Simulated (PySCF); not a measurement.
# CHBrO (formyl bromide) at MP2/aug-cc-pVDZ

Aim: the vertical ionisation energy of CHBrO (formyl bromide) at MP2/aug-cc-pVDZ, from 2 runs. The job is set up through a Python script.

The results are computed with PySCF 2.14.0.

**1. The structure to begin with**

CHBrO: 4 atoms, total charge 0, spin state singlet. As SMILES, `O=CBr`. The shape is that of a GFN2-xTB optimisation.

Bond lengths: O1–C2 1.175 Å, C2–Br3 1.930 Å, C2–H4 1.094 Å. Angles: O1–C2–Br3 122.5°, O1–C2–H4 127.6°, Br3–C2–H4 109.9°.

**2. The energy at MP2/aug-cc-pVDZ**

Input file input.xyz:

```xyz
4
CHBrO
O     -0.488950     1.221350     0.123860
C     -0.180150     0.109210    -0.097060
Br     1.335300    -0.733850     0.749950
H     -0.666200    -0.596700    -0.776740
```

Input file job.py:

```python
from pyscf import gto, scf, mp

mol = gto.Mole()
mol.atom = 'input.xyz'
mol.verbose = 3
mol.charge = 0
mol.basis = 'aug-cc-pvdz'
mol.spin = 0
mol.max_memory = 1860
mol.build()

calc0 = scf.RHF(mol)
calc0.conv_tol = 1e-10
calc0.kernel()
if not calc0.converged:
    calc0 = calc0.newton().run(calc0.mo_coeff, calc0.mo_occ)

pt = mp.MP2(calc0, frozen=11).run()
etot = pt.e_tot
print(f'total energy: {etot:.8f} hartree')
```

Run with:

```console
$ OMP_NUM_THREADS=1 python job.py
```

Output:

```text
converged SCF energy = -2685.70448250489
E(RMP2) = -2686.1748232689  E_corr = -0.470340764003431
E(SCS-RMP2) = -2686.15666031235  E_corr = -0.45217780745706
total energy: -2686.17482327 hartree
```

Run time: 2.1 s. Hardware: 1 thread of Arm Neoverse V2, shared host; peak memory 0.22 GiB.

**3. The doublet cation**

Input file input.py:

```python
from pyscf import gto, scf, mp

mol = gto.Mole()
mol.atom = [
    ('O', (-0.488950, 1.221350, 0.123860)),
    ('C', (-0.180150, 0.109210, -0.097060)),
    ('Br', (1.335300, -0.733850, 0.749950)),
    ('H', (-0.666200, -0.596700, -0.776740)),
]
mol.spin = 1
mol.basis = 'aug-cc-pvdz'
mol.verbose = 3
mol.max_memory = 1860
mol.charge = 1
mol.build()

calc0 = scf.UHF(mol)
calc0.conv_tol = 1e-10
calc0.kernel()
if not calc0.converged:
    calc0 = calc0.newton().run(calc0.mo_coeff, calc0.mo_occ)

pt = mp.MP2(calc0, frozen=11).run()
energy = pt.e_tot
print('E(%s) = %.9f' % ('MP2', energy))
```

Run with:

```console
$ OMP_NUM_THREADS=1 python input.py
```

Output:

```text
converged SCF energy = -2685.33399913482  <S^2> = 0.80770958  2S+1 = 2.0569002
E(UMP2) = -2685.74499703444  E_corr = -0.410997899621828
E(SCS-UMP2) = -2685.73040950367  E_corr = -0.396410368854734
E(MP2) = -2685.744997034
```

It took 3.9 s on 1 thread of Arm Neoverse V2, shared host; peak memory 0.23 GiB.

**4. Results**

At MP2/aug-cc-pVDZ, 11 core orbitals frozen:

| quantity | value |
| --- | --- |
| singlet CHBrO: total energy | -2686.17482 Eh |
| singlet CHBrO: dipole moment (Hartree–Fock density) | 2.12 D |
| singlet CHBrO: HOMO energy (Hartree–Fock orbitals) | -11.93 eV |
| singlet CHBrO: LUMO energy (Hartree–Fock orbitals) | 0.91 eV |
| singlet CHBrO: HOMO–LUMO gap (Hartree–Fock orbitals) | 12.84 eV |
| singlet CHBrO: correlation energy (11 core orbitals frozen) | -470.3 mEh |
| doublet cation: total energy | -2685.74500 Eh |
| doublet cation: HOMO energy (Hartree–Fock orbitals) (highest over α and β) | -18.55 eV |
| doublet cation: LUMO energy (Hartree–Fock orbitals) (lowest over α and β) | -7.95 eV |
| doublet cation: correlation energy (11 core orbitals frozen) | -411.0 mEh |
| doublet cation: ⟨S²⟩ of the reference determinant | 0.808 |
| vertical ionisation energy (to the doublet cation) | 11.696 eV |

What this shows: The vertical ionisation energy comes to 11.70 eV (1129 kJ/mol).
